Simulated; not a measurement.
# Lu (bcc type): a single-point run

Aim: a sound single-point run of Lu (bcc type).

Method: DFT, PBEsol, all-electron PAW with datasets made for the crystal, scalar-relativistic.

### 1 The starting structure

It takes space group Im-3m (No. 229, cubic). The conventional cell has a = 3.517 Å, b = 3.517 Å, c = 3.517 Å, α = 90.00°, β = 90.00°, γ = 90.00°. Around Lu (site symmetry m-3m) lie 8 Lu at 3.05 Å.

Structure file:

```cif
data_structure
_symmetry_space_group_name_H-M 'Im-3m'
_symmetry_Int_Tables_number 229
_cell_length_a 3.5170
_cell_length_b 3.5170
_cell_length_c 3.5170
_cell_angle_alpha 90.000
_cell_angle_beta 90.000
_cell_angle_gamma 90.000
_cell_volume 43.50
loop_
_atom_site_label
_atom_site_type_symbol
_atom_site_symmetry_multiplicity
_atom_site_Wyckoff_symbol
_atom_site_fract_x
_atom_site_fract_y
_atom_site_fract_z
_atom_site_occupancy
Lu1 Lu 2 a 0.00000 0.00000 0.00000 1
```

### 2 Input and run

File input.yaml:

```yaml
crystal:
  lattice:
    - [-1.7584992735, 1.7584992735, 1.7584992735]
    - [1.7584992735, -1.7584992735, 1.7584992735]
    - [1.7584992735, 1.7584992735, -1.7584992735]
  atoms:
    - { symbol: LUx, position: [0.0, 0.0, 0.0] }
kpoints:
  mp_grid: { grid: [16, 16, 16] }
scf:
  occupations: { method: fermi_dirac, width: 0.05 }
  max_iter: 60
hamiltonian:
  xc: pbesol
  pseudopotentials: { kind: all_electron, datasets: crystal }
output:
  forces: true
  stress: true
  eigenvalues: true
```

Run with:

```console
dft run input.yaml --threads 1 --pin off --max-ram 2048MiB --backend cpu --events-out ev --progress --plain --runs-dir out
```

What it wrote:

```text
Error: YAML parse error: error: line 7 column 17: `LUx` is not an element symbol (H … Og, case-exact)
 --> <input>:7:17
  |
5 |     - [1.7584992735, 1.7584992735, -1.7584992735]
6 |   atoms:
7 |     - { symbol: LUx, position: [0.0, 0.0, 0.0] }
  |                 ^ `LUx` is not an element symbol (H … Og, case-exact)
8 | kpoints:
9 |   mp_grid: { grid: [16, 16, 16] }
  |
```

Run time: 0.03 s. Hardware: 1 thread of Intel Xeon Platinum 8259CL at 2.50GHz (Skylake/Cascade Lake), shared host; peak memory 0.027 GiB.

### 3 What went wrong

Nothing was computed: the input was turned down at the start. Its message: «line 7 column 17: `LUx` is not an element symbol (H … Og, case-exact)»

An atom's symbol is no element symbol as the program reads them.

Fix: mend the symbol.

### 4 Again, with the input mended

Besides the cure, the input differs in scf.max_iter.

Edit input.yaml of step 2 so:

```diff
@@ -6,3 +6,3 @@
   atoms:
-    - { symbol: LUx, position: [0.0, 0.0, 0.0] }
+    - { symbol: Lu, position: [0.0, 0.0, 0.0] }
 kpoints:
@@ -11,3 +11,2 @@
   occupations: { method: fermi_dirac, width: 0.05 }
-  max_iter: 60
 hamiltonian:
```

Run with:

```console
dft run input.yaml --threads 1 --pin off --max-ram 2048MiB --backend cpu --events-out ev --progress --plain --runs-dir out
```

Excerpt of the output:

```text
[...]
Basis set: ecut = 360 eV, 321 PW (Γ), exchange–correlation on 40×40×40 points (8 copies of the dense FFT grid, shifted against one another)
[...]
k-points: 145 of 4096
[...]
SCF iter   1: F=—  HF=-396121.807681 eV  |F-HF|=—  |Δ(HF+E_count)|=         —  Δρ=2.96e-2  dr2=2.30e-1  ethr=9.28e-4  ⟨swp⟩=2.6  Hψ=12994  notcnv=0
preconditioner: auto → Kerker (q_TF=auto, 2.792 Å⁻¹)  [metal: Δε(μ)=0.014 eV  Ē_g=15.380 eV  σ=0.050 eV  W_gap=0.07  n_scr=12 (ndim 8)  ℏωp=38.2 eV  f_vac=0.000  D(μ)=1.83/eV (n_scr^D=18)]
SCF iter   2: F=—  HF=-396121.745938 eV  |F-HF|=—  |Δ(HF+E_count)|=   6.17e-2  Δρ=1.39e-2  dr2=5.33e-2  ethr=9.19e-4  ⟨swp⟩=2.7  Hψ=5370  notcnv=0  defer=1
[...]
SCF iter   9: F=—  HF=-396121.724651 eV  |F-HF|=—  |Δ(HF+E_count)|=   1.59e-8  Δρ=4.77e-6  dr2=4.38e-9  ethr=9.97e-10  ⟨swp⟩=3.0  Hψ=4762  notcnv=0
SCF iter  10: F=-396121.724651 eV  HF=-396121.724651 eV  |F-HF|=5.82e-11  |Δ(HF+E_count)|=   7.92e-9  Δρ=5.45e-7  dr2=3.41e-11  ethr=1.75e-11  ⟨swp⟩=3.0  Hψ=6178  notcnv=0
[...]
SCF converged after 10 iterations
Free energy (F): -396121.724651 eV
[...]
E sigma→0 (E₀):  -396121.716941 eV
[...]
Fermi energy:    20.589988 eV
[...]
  P = ⅓ Tr σ = 16.7226 GPa (167.226 kbar)
[...]
```

Wall time 14 s (1 thread of Intel Xeon Platinum 8259CL at 2.50GHz (Skylake/Cascade Lake), shared host); peak memory 0.51 GiB.

### 5 Outcome

```
       quantity                      value
      first try                    refused
          cause     no such element symbol
     second try   converged, 10 SCF cycles
   total energy            -396121.7247 eV
       pressure                  16.72 GPa
gap on the mesh  none (metal on this mesh)
  largest force                 0.000 eV/Å
```

**Reading.** The mended input goes through in 10 SCF cycles. The structure is not at rest: the sound run finds 17 GPa, so these are no properties of the relaxed crystal. 
